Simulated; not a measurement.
# GaI3: structure types compared, part 2 of 3

Aim: relax 2 candidate structures of GaI3 by the same steps and rank them by energy.

DFT PBE, scalar-relativistic, plane waves, PAW.

### 8 Relaxing cell and atoms (candidate B)

The input, input.yaml:

```yaml
crystal:
  lattice:
    - [0.0, 4.446511828, 4.446511828]
    - [4.446511828, 0.0, 4.446511828]
    - [4.446511828, 4.446511828, 0.0]
  atoms:
    - { symbol: Ga, position: [0.0, 0.0, 0.0] }
    - { symbol: I, position: [0.5, 0.5, 0.5] }
    - { symbol: I, position: [0.25, 0.25, 0.25] }
    - { symbol: I, position: [0.75, 0.75, 0.75] }
basis:
  ecutwfc: 420
kpoints:
  mp_grid: { grid: [10, 10, 10] }
hamiltonian:
  xc: pbe
scf:
  occupations: { method: gaussian, width: 0.1 }
output:
  forces: true
  stress: true
  eigenvalues: true
relax:
  adjacent_minimum: "off"
  f_tol: 0.01
  max_steps: 80
  cell: { stress_tol: 0.05 }
```

Launch:

```
dft run input.yaml --threads 1 --pin off --max-ram 2560MiB --backend cpu --events-out ev --progress --plain --runs-dir out
```

The program printed:

```text
Warning: RAYON_NUM_THREADS=1 ignored (pool sized by the plan → 1); use --threads N
Engine: dft, aarch64-unknown-linux-gnu
Pseudopotentials: kind: paw
Pseudopotential: Ga, paw, valence charge 13, recommended cutoff 420 eV (normal), Ga.paw
Pseudopotential: I, paw, valence charge 17, recommended cutoff 420 eV (normal), I.paw
Functional definition: PBE
  parameter kappa = 0.804
  parameter beta = 0.06672455060314922
  exchange = pbe_x(kappa = kappa, mu = beta*pi^2/3)
  correlation = pbe_c(beta = beta)
Crystal: 4 atoms, lattice volume = 175.828 Å³
Basis set: ecut = 420 eV, 3479 PW (Γ), exchange–correlation on 90×90×90 points (8 copies of the dense FFT grid, shifted against one another)
Bands: 39, of which v1, the nominal top of the filled ones, is band 32 counted from 1 (31 counted from 0)
Symmetry: 48 space group operations
Space group: Fm-3m (ITA 225), of the structure as read, at distance tolerance 5.6e-5 Å
k-points: 47 of 1000
Non-local potential: Ga, projectors of the file, l = 0: 2, l = 1: 2, l = 2: 3, l = 3: 1
Non-local potential: I, projectors of the file, l = 0: 2, l = 1: 2, l = 2: 2, l = 3: 2
PAW form: soft (Blöchl's): semilocal exchange-correlation on the pseudo side does not see the compensation charge
PAW one-centre angular grid: Ga, 590 points (default); XC on 64 Gauss nodes
PAW one-centre angular grid: I, 590 points (default); XC on 64 Gauss nodes
Initial density: superposition of atomic densities (neutral atoms: chi_scale 0, normalization atom), corrected by the library's trained network
Initial wavefunctions: pseudopotential atomic-orbital guess
Functional: x = pbe(κ = 0.804, μ = 0.2195149727645171), c = pbe(β = 0.06672455060314922)
SCF iter   1: F=—  HF=-26320.701559 eV  |F-HF|=—  |Δ(HF+E_count)|=         —  Δρ=1.58e-3  dr2=1.80e-2  ethr=1.77e-3  ⟨swp⟩=9.1  Hψ=8041  notcnv=0  defer=27
preconditioner: auto → LDOS  [metal: Δε(μ)=0.006 eV  Ē_g=11.634 eV  σ=0.100 eV  W_gap=0.04  n_scr=26 (ndim 8)  ℏωp=16.3 eV  f_vac=0.019  D(μ)=14.62/eV (n_scr^D=168)  β→1.0]
SCF iter   2: F=—  HF=-26320.700090 eV  |F-HF|=—  |Δ(HF+E_count)|=   1.47e-3  Δρ=1.27e-3  dr2=1.19e-2  ethr=2.81e-5  ⟨swp⟩=2.5  Hψ=3210  notcnv=0  defer=34
preconditioner: auto → Kerker (q_TF=auto, 2.305 Å⁻¹)  [metal: Δε(μ)=0.007 eV  Ē_g=11.616 eV  σ=0.100 eV  W_gap=0.04  n_scr=26 (ndim 8)  ℏωp=16.3 eV  f_vac=0.008  D(μ)=14.64/eV (n_scr^D=168)  β→0.5]
SCF iter   3: F=—  HF=-26320.697900 eV  |F-HF|=—  |Δ(HF+E_count)|=   2.19e-3  Δρ=2.96e-4  dr2=3.49e-4  ethr=1.86e-5  ⟨swp⟩=2.0  Hψ=2539  notcnv=0  defer=34
SCF iter   4: F=—  HF=-26320.697723 eV  |F-HF|=—  |Δ(HF+E_count)|=   1.77e-4  Δρ=2.49e-4  dr2=9.95e-5  ethr=5.45e-7  ⟨swp⟩=2.0  Hψ=3282  notcnv=0  defer=34
SCF iter   5: F=—  HF=-26320.697768 eV  |F-HF|=—  |Δ(HF+E_count)|=   4.42e-5  Δρ=8.80e-5  dr2=1.82e-5  ethr=1.55e-7  ⟨swp⟩=2.0  Hψ=2510  notcnv=0  defer=34
SCF iter   6: F=—  HF=-26320.697788 eV  |F-HF|=—  |Δ(HF+E_count)|=   2.04e-5  Δρ=4.31e-5  dr2=4.81e-6  ethr=2.84e-8  ⟨swp⟩=2.0  Hψ=2589  notcnv=0  defer=34
SCF iter   7: F=—  HF=-26320.697792 eV  |F-HF|=—  |Δ(HF+E_count)|=   4.01e-6  Δρ=1.32e-5  dr2=3.42e-7  ethr=7.52e-9  ⟨swp⟩=2.0  Hψ=2594  notcnv=0  defer=34
SCF iter   8: F=-26320.697792 eV  HF=-26320.697792 eV  |F-HF|=4.15e-8  |Δ(HF+E_count)|=   2.44e-7  Δρ=4.31e-6  dr2=4.54e-8  ethr=1.56e-10  ⟨swp⟩=12.8  Hψ=9107  notcnv=0
SCF 1 converged in 8 iterations: F = -26320.697792 eV  dr2 = 4.54e-8
relax step   1: F+E_penalty+E_count = -26320.69779187 eV  Δ(F+E_penalty+E_count) = +0.000e0 eV  max|allowed force component| = 1.156e-18 eV/Å  Δτ_max = 0.0000 Å  P = -2.098 GPa  Ω = 175.828 Å³  (8 SCF iters, dr2 threshold 1.00e-7 eV, accepted)
Crystal: 4 atoms, lattice volume = 165.162 Å³
Basis set: ecut = 420 eV, 3215 PW (Γ), exchange–correlation on 90×90×90 points (8 copies of the dense FFT grid, shifted against one another)
Initial density: handed on by an earlier stage of this run
Initial wavefunctions: those handed on with the density
iter 1 solved again at ethr=3.56e-5 eV; its pass at ethr=3.10e-3 eV (dr2=2.28e-2 eV) is discarded
SCF iter   1: F=—  HF=-26320.838434 eV  |F-HF|=—  |Δ(HF+E_count)|=         —  Δρ=1.85e-3  dr2=2.25e-2  ethr=3.56e-5  ⟨swp⟩=1.7  Hψ=9193  notcnv=0
preconditioner: auto → Kerker (q_TF=auto, 2.330 Å⁻¹)  [metal: Δε(μ)=0.002 eV  Ē_g=11.768 eV  σ=0.100 eV  W_gap=0.01  n_scr=26 (ndim 8)  ℏωp=16.8 eV  f_vac=0.000  D(μ)=12.82/eV (n_scr^D=136)]
SCF iter   2: F=—  HF=-26320.834349 eV  |F-HF|=—  |Δ(HF+E_count)|=   4.09e-3  Δρ=1.23e-3  dr2=1.19e-2  ethr=3.52e-5  ⟨swp⟩=1.0  Hψ=1833  notcnv=0
SCF iter   3: F=—  HF=-26320.830935 eV  |F-HF|=—  |Δ(HF+E_count)|=   3.41e-3  Δρ=7.94e-4  dr2=2.36e-3  ethr=1.86e-5  ⟨swp⟩=2.0  Hψ=2207  notcnv=0
SCF iter   4: F=—  HF=-26320.829683 eV  |F-HF|=—  |Δ(HF+E_count)|=   1.25e-3  Δρ=3.13e-4  dr2=2.50e-4  ethr=3.68e-6  ⟨swp⟩=2.0  Hψ=2620  notcnv=0
SCF iter   5: F=—  HF=-26320.829742 eV  |F-HF|=—  |Δ(HF+E_count)|=   5.97e-5  Δρ=7.05e-5  dr2=2.62e-5  ethr=3.91e-7  ⟨swp⟩=2.8  Hψ=3330  notcnv=0
SCF iter   6: F=—  HF=-26320.829740 eV  |F-HF|=—  |Δ(HF+E_count)|=   2.09e-6  Δρ=3.31e-5  dr2=2.24e-6  ethr=4.09e-8  ⟨swp⟩=2.0  Hψ=3349  notcnv=0
SCF iter   7: F=-26320.829742 eV  HF=-26320.829741 eV  |F-HF|=2.91e-7  |Δ(HF+E_count)|=   9.92e-7  Δρ=1.10e-5  dr2=1.88e-7  ethr=6.25e-10  ⟨swp⟩=9.4  Hψ=9166  notcnv=0
SCF 2 converged in 7 iterations: F = -26320.829742 eV  dr2 = 1.88e-7
relax step   2: F+E_penalty+E_count = -26320.82974161 eV  Δ(F+E_penalty+E_count) = -1.319e-1 eV  max|allowed force component| = 7.228e-18 eV/Å  Δτ_max = 0.0000 Å  P = -1.805 GPa  Ω = 165.162 Å³  energy of the carried Pulay correction = +1.026e-3 eV  (7 SCF iters, dr2 threshold 4.00e-7 eV, accepted)
Crystal: 4 atoms, lattice volume = 141.705 Å³
Basis set: ecut = 420 eV, 2733 PW (Γ), exchange–correlation on 90×90×90 points (8 copies of the dense FFT grid, shifted against one another)
iter 1 solved again at ethr=2.26e-4 eV; its pass at ethr=3.10e-3 eV (dr2=1.45e-1 eV) is discarded
SCF iter   1: F=—  HF=-26321.050537 eV  |F-HF|=—  |Δ(HF+E_count)|=         —  Δρ=5.10e-3  dr2=1.41e-1  ethr=2.26e-4  ⟨swp⟩=1.9  Hψ=9741  notcnv=0
preconditioner: auto → Kerker (q_TF=auto, 2.390 Å⁻¹)  [metal: Δε(μ)=0.030 eV  Ē_g=12.138 eV  σ=0.100 eV  W_gap=0.17  n_scr=26 (ndim 8)  ℏωp=18.2 eV  f_vac=0.000  D(μ)=8.58/eV (n_scr^D=88)]
SCF iter   2: F=—  HF=-26321.025758 eV  |F-HF|=—  |Δ(HF+E_count)|=   2.48e-2  Δρ=3.38e-3  dr2=7.17e-2  ethr=2.21e-4  ⟨swp⟩=1.4  Hψ=1854  notcnv=0
SCF iter   3: F=—  HF=-26321.005550 eV  |F-HF|=—  |Δ(HF+E_count)|=   2.02e-2  Δρ=1.93e-3  dr2=1.16e-2  ethr=1.12e-4  ⟨swp⟩=2.0  Hψ=2843  notcnv=0
SCF iter   4: F=—  HF=-26320.999154 eV  |F-HF|=—  |Δ(HF+E_count)|=   6.40e-3  Δρ=7.08e-4  dr2=9.40e-4  ethr=1.81e-5  ⟨swp⟩=2.0  Hψ=2881  notcnv=0  defer=15
SCF iter   5: F=—  HF=-26320.999241 eV  |F-HF|=—  |Δ(HF+E_count)|=   8.67e-5  Δρ=1.39e-4  dr2=3.31e-5  ethr=1.47e-6  ⟨swp⟩=2.0  Hψ=2466  notcnv=0  defer=15
SCF iter   6: F=—  HF=-26320.999290 eV  |F-HF|=—  |Δ(HF+E_count)|=   4.86e-5  Δρ=5.50e-5  dr2=3.68e-6  ethr=5.17e-8  ⟨swp⟩=2.0  Hψ=2590  notcnv=0  defer=15
SCF iter   7: F=-26320.999296 eV  HF=-26320.999296 eV  |F-HF|=2.06e-7  |Δ(HF+E_count)|=   6.38e-6  Δρ=1.45e-5  dr2=3.08e-7  ethr=6.25e-10  ⟨swp⟩=9.6  Hψ=9724  notcnv=0
SCF 3 converged in 7 iterations: F = -26320.999296 eV  dr2 = 3.08e-7
relax step   3: F+E_penalty+E_count = -26320.99929610 eV  Δ(F+E_penalty+E_count) = -1.696e-1 eV  max|allowed force component| = 1.590e-17 eV/Å  Δτ_max = 0.0000 Å  P = -0.176 GPa  Ω = 141.705 Å³  energy of the carried Pulay correction = +3.526e-3 eV  (7 SCF iters, dr2 threshold 4.00e-7 eV, accepted)
Crystal: 4 atoms, lattice volume = 139.561 Å³
iter 1 solved again at ethr=2.41e-6 eV; its pass at ethr=3.10e-3 eV (dr2=1.54e-3 eV) is discarded
SCF iter   1: F=—  HF=-26321.000738 eV  |F-HF|=—  |Δ(HF+E_count)|=         —  Δρ=5.35e-4  dr2=1.54e-3  ethr=2.41e-6  ⟨swp⟩=2.0  Hψ=9247  notcnv=0
preconditioner: auto → Kerker (q_TF=auto, 2.396 Å⁻¹)  [metal: Δε(μ)=0.020 eV  Ē_g=12.050 eV  σ=0.100 eV  W_gap=0.11  n_scr=26 (ndim 8)  ℏωp=18.3 eV  f_vac=0.000  D(μ)=8.37/eV (n_scr^D=64)]
SCF iter   2: F=—  HF=-26321.000459 eV  |F-HF|=—  |Δ(HF+E_count)|=   2.79e-4  Δρ=3.52e-4  dr2=7.66e-4  ethr=2.40e-6  ⟨swp⟩=1.0  Hψ=1833  notcnv=0
SCF iter   3: F=—  HF=-26321.000243 eV  |F-HF|=—  |Δ(HF+E_count)|=   2.17e-4  Δρ=1.97e-4  dr2=1.13e-4  ethr=1.20e-6  ⟨swp⟩=2.0  Hψ=2435  notcnv=0
SCF iter   4: F=—  HF=-26321.000177 eV  |F-HF|=—  |Δ(HF+E_count)|=   6.58e-5  Δρ=7.76e-5  dr2=1.10e-5  ethr=1.76e-7  ⟨swp⟩=2.0  Hψ=2621  notcnv=0
SCF iter   5: F=—  HF=-26321.000203 eV  |F-HF|=—  |Δ(HF+E_count)|=   2.60e-5  Δρ=1.86e-5  dr2=6.71e-7  ethr=1.72e-8  ⟨swp⟩=2.0  Hψ=2278  notcnv=0
SCF iter   6: F=-26321.000203 eV  HF=-26321.000203 eV  |F-HF|=5.57e-8  |Δ(HF+E_count)|=   1.57e-7  Δρ=6.33e-6  dr2=4.28e-8  ethr=1.22e-10  ⟨swp⟩=6.3  Hψ=9326  notcnv=0
SCF 4 converged in 6 iterations: F = -26321.000203 eV  dr2 = 4.28e-8
relax step   4: F+E_penalty+E_count = -26321.00020287 eV  Δ(F+E_penalty+E_count) = -9.068e-4 eV  max|allowed force component| = 1.243e-17 eV/Å  Δτ_max = 0.0000 Å  P = +0.082 GPa  Ω = 139.561 Å³  energy of the carried Pulay correction = +3.773e-3 eV  (6 SCF iters, dr2 threshold 7.78e-8 eV, accepted)
Crystal: 4 atoms, lattice volume = 140.192 Å³
iter 1 solved again at ethr=2.80e-7 eV; its pass at ethr=3.10e-3 eV (dr2=1.79e-4 eV) is discarded
SCF iter   1: F=—  HF=-26321.000321 eV  |F-HF|=—  |Δ(HF+E_count)|=         —  Δρ=1.58e-4  dr2=1.35e-4  ethr=2.80e-7  ⟨swp⟩=2.0  Hψ=8838  notcnv=0
preconditioner: auto → Kerker (q_TF=auto, 2.394 Å⁻¹)  [metal: Δε(μ)=0.023 eV  Ē_g=12.023 eV  σ=0.100 eV  W_gap=0.13  n_scr=26 (ndim 8)  ℏωp=18.3 eV  f_vac=0.000  D(μ)=8.49/eV (n_scr^D=64)]
SCF iter   2: F=—  HF=-26321.000298 eV  |F-HF|=—  |Δ(HF+E_count)|=   2.33e-5  Δρ=1.06e-4  dr2=6.84e-5  ethr=2.11e-7  ⟨swp⟩=1.0  Hψ=1833  notcnv=0
SCF iter   3: F=—  HF=-26321.000274 eV  |F-HF|=—  |Δ(HF+E_count)|=   2.37e-5  Δρ=4.78e-5  dr2=7.51e-6  ethr=1.07e-7  ⟨swp⟩=2.0  Hψ=2511  notcnv=0
SCF iter   4: F=—  HF=-26321.000297 eV  |F-HF|=—  |Δ(HF+E_count)|=   2.36e-5  Δρ=2.41e-5  dr2=1.01e-6  ethr=1.17e-8  ⟨swp⟩=2.0  Hψ=2639  notcnv=0
SCF iter   5: F=—  HF=-26321.000298 eV  |F-HF|=—  |Δ(HF+E_count)|=   1.19e-7  Δρ=1.03e-5  dr2=1.79e-7  ethr=1.57e-9  ⟨swp⟩=2.0  Hψ=2642  notcnv=0
SCF iter   6: F=-26321.000298 eV  HF=-26321.000298 eV  |F-HF|=3.11e-9  |Δ(HF+E_count)|=   5.77e-8  Δρ=1.91e-6  dr2=5.05e-9  ethr=2.64e-11  ⟨swp⟩=5.1  Hψ=8750  notcnv=0
SCF 5 converged in 6 iterations: F = -26321.000298 eV  dr2 = 5.05e-9
relax step   5: F+E_penalty+E_count = -26321.00029752 eV  Δ(F+E_penalty+E_count) = -9.465e-5 eV  max|allowed force component| = 1.619e-17 eV/Å  Δτ_max = 0.0000 Å  P = +0.003 GPa  Ω = 140.192 Å³  energy of the carried Pulay correction = +3.700e-3 eV  (6 SCF iters, dr2 threshold 1.69e-8 eV, accepted)
Basis set: ecut = 420 eV, 2733 PW (Γ), exchange–correlation on 80×80×80 points (8 copies of the dense FFT grid, shifted against one another)
Initial wavefunctions: pseudopotential atomic-orbital guess (no wavefunctions were taken with the density)
iter 1 solved again at ethr=3.40e-7 eV; its pass at ethr=3.10e-3 eV (dr2=2.18e-4 eV) is discarded
SCF iter   1: F=—  HF=-26320.996865 eV  |F-HF|=—  |Δ(HF+E_count)|=         —  Δρ=1.64e-4  dr2=8.58e-6  ethr=3.40e-7  ⟨swp⟩=3.1  Hψ=12885  notcnv=0
preconditioner: auto → Kerker (q_TF=auto, 2.394 Å⁻¹)  [metal: Δε(μ)=0.023 eV  Ē_g=12.027 eV  σ=0.100 eV  W_gap=0.13  n_scr=26 (ndim 8)  ℏωp=18.3 eV  f_vac=0.000  D(μ)=8.49/eV (n_scr^D=64)]
SCF iter   2: F=—  HF=-26320.996869 eV  |F-HF|=—  |Δ(HF+E_count)|=   3.61e-6  Δρ=1.26e-4  dr2=8.37e-6  ethr=1.34e-8  ⟨swp⟩=3.0  Hψ=3769  notcnv=0
SCF iter   3: F=—  HF=-26320.996871 eV  |F-HF|=—  |Δ(HF+E_count)|=   2.45e-6  Δρ=2.89e-5  dr2=4.51e-7  ethr=1.31e-8  ⟨swp⟩=2.0  Hψ=2452  notcnv=0
SCF iter   4: F=—  HF=-26320.996870 eV  |F-HF|=—  |Δ(HF+E_count)|=   7.92e-7  Δρ=6.21e-6  dr2=7.12e-8  ethr=7.04e-10  ⟨swp⟩=2.0  Hψ=2643  notcnv=0
SCF iter   5: F=—  HF=-26320.996870 eV  |F-HF|=—  |Δ(HF+E_count)|=   2.29e-8  Δρ=2.18e-6  dr2=1.30e-8  ethr=1.11e-10  ⟨swp⟩=2.0  Hψ=2536  notcnv=0
SCF iter   6: F=—  HF=-26320.996870 eV  |F-HF|=—  |Δ(HF+E_count)|=  4.66e-10  Δρ=5.59e-7  dr2=1.29e-9  ethr=2.03e-11  ⟨swp⟩=2.0  Hψ=2607  notcnv=0
SCF iter   7: F=—  HF=-26320.996870 eV  |F-HF|=—  |Δ(HF+E_count)|=  3.13e-10  Δρ=1.81e-7  dr2=7.21e-11  ethr=2.02e-12  ⟨swp⟩=2.0  Hψ=2221  notcnv=0
SCF iter   8: F=-26320.996870 eV  HF=-26320.996870 eV  |F-HF|=3.64e-12  |Δ(HF+E_count)|=  7.28e-12  Δρ=5.86e-8  dr2=5.95e-12  ethr=1.00e-12  ⟨swp⟩=6.5  Hψ=7561  notcnv=0
SCF 6 converged in 8 iterations: F = -26320.996870 eV  dr2 = 5.95e-12
relax step   6: F+E_penalty+E_count = -26320.99687023 eV  Δ(F+E_penalty+E_count) = +3.427e-3 eV  max|allowed force component| = 1.301e-17 eV/Å  Δτ_max = 0.0000 Å  P = -0.006 GPa  Ω = 140.192 Å³  stress off target by 6.04e-3 GPa  SCF on the basis re-selected at this cell (its energy is not comparable with the rows above)  (8 SCF iters)
basis re-selected at this cell: Δ(F+E_penalty+E_count) = +3.427e-3 eV, ΔP = -0.009 GPa vs the last step (what re-selecting the basis moved, of the pressure what is left beyond the Pulay correction that the steps carried, after the strain that the cell walked since its last selection, with what the two solves' SCF thresholds leave and, on support functions, any second-order correction that the steps lacked; it is no measure of the basis error at this ecutwfc). The dense FFT grid was sized anew with the basis: this SCF ran on 40×40×40 points, the steps before it on 45×45×45, so part of this shift can come from that change (see relax.cell in the input reference). This SCF's stress stands 6.04e-3 GPa from its target on what of the cell is left free (relax.cell.stress_tol is 5.00e-2 GPa) and its largest allowed force component is 1.30e-17 eV/Å (relax.f_tol is 1.00e-2 eV/Å): within both
SCF converged after 8 iterations
Free energy (F): -26320.996870 eV
Harris-Foulkes:  -26320.996870 eV  (|F-HF|=3.64e-12)
Internal energy: -26320.954416 eV  (E = F + TS)
E sigma→0 (E₀):  -26320.975643 eV
Entropy (-TS):   -0.042454 eV (-10.614 meV/atom)
Fermi energy:    6.189786 eV
--- Per-component energies (eV) ---
  E_band       = -1191.883183
  E_kinetic    = 676.380449
  E_local      = -7505.595409  (includes V_loc(G=0)·N_el)
  E_nonlocal   = 144.326425
  E_hartree    = 3787.427339
  E_xc         = -451.277924
  E_vxc        = -440.303460  (∫ρ·V_xc dr)
  E_paw        = -16426.285927  (= ΣΔE_a)
  E_vpaw       = -1641.545671  (= ΣTr[D̂ρ^β])
  E_aug_tail   = -0.000182  (compensation charges beyond the density's cutoff)
  E_ewald      = -6545.929186
  E_smearing   = -0.042454  (= −TS)
  E_closure    = 0.000000  (closes the sum)
  Σ components = -26320.996870   (vs F -26320.996870, Δ=0.00e0)
--- Forces (eV/Å), atoms counted from 1 ---
  atom   1  Ga    -0.00000000    -0.00000000    -0.00000000
  atom   2  I      0.00000000     0.00000000    -0.00000000
  atom   3  I      0.00000000     0.00000000     0.00000000
  atom   4  I     -0.00000000    -0.00000000    -0.00000000
  max |Σ_I F_I| component: 3.47e-18 eV/Å
--- Stress (GPa, compression-positive) ---
       -0.006035      -0.000000       0.000000
       -0.000000      -0.006035      -0.000000
        0.000000      -0.000000      -0.006035
  P = ⅓ Tr σ = -0.0060 GPa (-0.060 kbar)
--- Band table (eV; the first three rows and the last of 47) ---
  k-point 0: bands = ["-38.5162", "-38.5162", "-38.5147", "-38.5147", "-38.5147", "-38.2398", "-38.2398", "-38.2385", "-38.2385", "-38.2381", "-38.2381", "-38.2381", "-38.2377", "-38.2377", "-38.2377", "-8.1571", "-8.1571", "-8.1571", "-8.1559", "-8.1559", "-6.7622", "-5.2788", "-4.8954", "2.4717", "3.6594", "3.6594", "3.6594", "3.7794", "3.7794", "3.7794", "5.4505", "5.4505", "5.4505", "9.8761", "9.8761", "9.8761", "11.0430", "11.0430", "14.4968"]
  k-point 1: bands = ["-38.5162", "-38.5162", "-38.5147", "-38.5147", "-38.5147", "-38.2398", "-38.2398", "-38.2386", "-38.2386", "-38.2381", "-38.2381", "-38.2381", "-38.2377", "-38.2377", "-38.2377", "-8.1574", "-8.1571", "-8.1571", "-8.1559", "-8.1559", "-6.7280", "-5.2958", "-4.9280", "2.3729", "3.3359", "3.4887", "3.4887", "3.9330", "3.9330", "4.1970", "5.4811", "5.4811", "5.6807", "9.6250", "9.8170", "9.8170", "11.2555", "11.2555", "14.7842"]
  k-point 2: bands = ["-38.5162", "-38.5162", "-38.5147", "-38.5147", "-38.5147", "-38.2397", "-38.2397", "-38.2386", "-38.2386", "-38.2380", "-38.2380", "-38.2380", "-38.2378", "-38.2377", "-38.2377", "-8.1581", "-8.1570", "-8.1570", "-8.1559", "-8.1559", "-6.6288", "-5.3485", "-5.0155", "2.0895", "3.2036", "3.3006", "3.3006", "4.0513", "4.0513", "4.7935", "5.6012", "5.6012", "5.9867", "9.2875", "9.6862", "9.6862", "11.8164", "11.8164", "15.2548"]
  k-point 46: bands = ["-38.5162", "-38.5162", "-38.5147", "-38.5147", "-38.5147", "-38.2396", "-38.2395", "-38.2389", "-38.2387", "-38.2380", "-38.2380", "-38.2379", "-38.2379", "-38.2378", "-38.2378", "-8.1598", "-8.1582", "-8.1567", "-8.1563", "-8.1559", "-5.8523", "-5.6886", "-5.5993", "1.0076", "2.8115", "3.1991", "3.4240", "3.9768", "5.4509", "5.5477", "5.8997", "6.0617", "6.5808", "9.5619", "9.7741", "9.8569", "13.1891", "13.4458", "13.6578"]
--- Relaxed structure (5 steps of the walk, 5 accepted, 1 SCFs on fresh bases) ---
  F+E_penalty+E_count = -26320.99687023 eV   max|allowed force component| = 1.301e-17 eV/Å   (the final SCF, on the basis selected at the relaxed cell)
  cell:  # Å, volume = 140.1918 Å³
    - [-8.845247385523653e-34, 4.123166206854614, 4.123166206854614]
    - [4.123166206854614, -8.35163322549896e-34, 4.123166206854614]
    - [4.123166206854614, 4.123166206854614, -1.027035925380517e-33]
  atoms:
    - { symbol: Ga, position: [-2.0689068522444563e-35, 3.497525895118088e-35, -3.762594121182971e-35] }
    - { symbol: I, position: [0.5, 0.5, 0.5] }
    - { symbol: I, position: [0.25, 0.25, 0.25] }
    - { symbol: I, position: [0.75, 0.7499999999999998, 0.7500000000000001] }
```

Wall time 1.8 min (1 thread of Arm Neoverse V2, shared host); peak memory 0.56 GiB.

Relaxation path:

```csv
step,E - E(step 1) (eV/cell),largest force component (eV/Å),pressure (GPa),volume (Å³)
1,0.0000,0.0000,-2.10,175.83
2,-0.1320,0.0000,-1.80,165.16
3,-0.3015,0.0000,-0.18,141.71
4,-0.3024,0.0000,0.08,139.56
5,-0.3025,0.0000,0.00,140.19
6,-0.2991,0.0000,-0.01,140.19
```

Step 1 is the start. Step 6 repeats the geometry before it on a plane-wave basis chosen anew for that cell, so its energy need not be comparable with the rows above.

Lengths and angles in the start's conventional setting:

|  | before | after | change |
| --- | --- | --- | --- |
| a (Å) | 8.893 | 8.246 | -7.3 % |
| b (Å) | 8.893 | 8.246 | -7.3 % |
| c (Å) | 8.893 | 8.246 | -7.3 % |
| volume (Å³/atom) | 43.96 | 35.05 | -20.3 % |
| shortest distance (Å) | 3.851 | 3.571 | -7.3 % |
| space group (0.01 Å) | Fm-3m | Fm-3m | same |

The run keeps the 48 symmetry operations of the start, so it could not have lowered the symmetry.

### 9 Changed: occupations.method fermi_dirac, occupations.width 0.001, lower_state_search light, n_extra_bands 4

The input, input.yaml:

```yaml
crystal:
  lattice:
    - [0.0, 4.1231662069, 4.1231662069]
    - [4.1231662069, 0.0, 4.1231662069]
    - [4.1231662069, 4.1231662069, 0.0]
  atoms:
    - { symbol: Ga, position: [0.0, 0.0, 0.0] }
    - { symbol: I, position: [0.5, 0.5, 0.5] }
    - { symbol: I, position: [0.25, 0.25, 0.25] }
    - { symbol: I, position: [0.75, 0.75, 0.75] }
basis:
  ecutwfc: 420
kpoints:
  mp_grid: { grid: [10, 10, 10] }
hamiltonian:
  xc: pbe
scf:
  occupations: { method: fermi_dirac, width: 0.001 }
  lower_state_search: light
  n_extra_bands: 4
output:
  forces: true
  eigenvalues: true
  stress: true
```

Launch:

```
dft run input.yaml --threads 1 --pin off --max-ram 2560MiB --backend cpu --events-out ev --progress --plain --runs-dir out
```

The program printed, shortened:

```text
Warning: RAYON_NUM_THREADS=1 ignored (pool sized by the plan → 1); use --threads N
scf.n_extra_bands = 4 over 32 filled bands (N_el = 64.0): the run solves 36 bands
[...]
[... 4 set-up lines as earlier in the session ...]
[...]
Crystal: 4 atoms, lattice volume = 140.192 Å³
[...]
--- Forces (eV/Å), atoms counted from 1 ---
  atom   1  Ga     0.00000000    -0.00000000    -0.00000000
  atom   2  I      0.00000000     0.00000000     0.00000000
  atom   3  I     -0.00000000     0.00000000     0.00000000
  atom   4  I      0.00000000     0.00000000     0.00000000
[...]
--- Stress (GPa, compression-positive) ---
       -0.080304       0.000000      -0.000000
       -0.000000      -0.080304      -0.000000
        0.000000       0.000000      -0.080304
  P = ⅓ Tr σ = -0.0803 GPa (-0.803 kbar)
--- Band table (eV; the first three rows and the last of 47) ---
[...]
```

Run time: 13 s. Hardware: 1 thread of Arm Neoverse V2, shared host; peak memory 0.47 GiB.

| run | ending | energy change | pressure (GPa) | gap (eV) | force (eV/Å) | cycles | time |
| --- | --- | --- | --- | --- | --- | --- | --- |
| step 8 | converged | 0 | 0.0 | 0.00 | 0.00 | - | 1.8 min |
| variant | converged | -0.4 meV/atom (σ→0) | -0.1 | 0.00 | 0.00 | 8 | 13 s |


(Continued in part 3 of 3.)
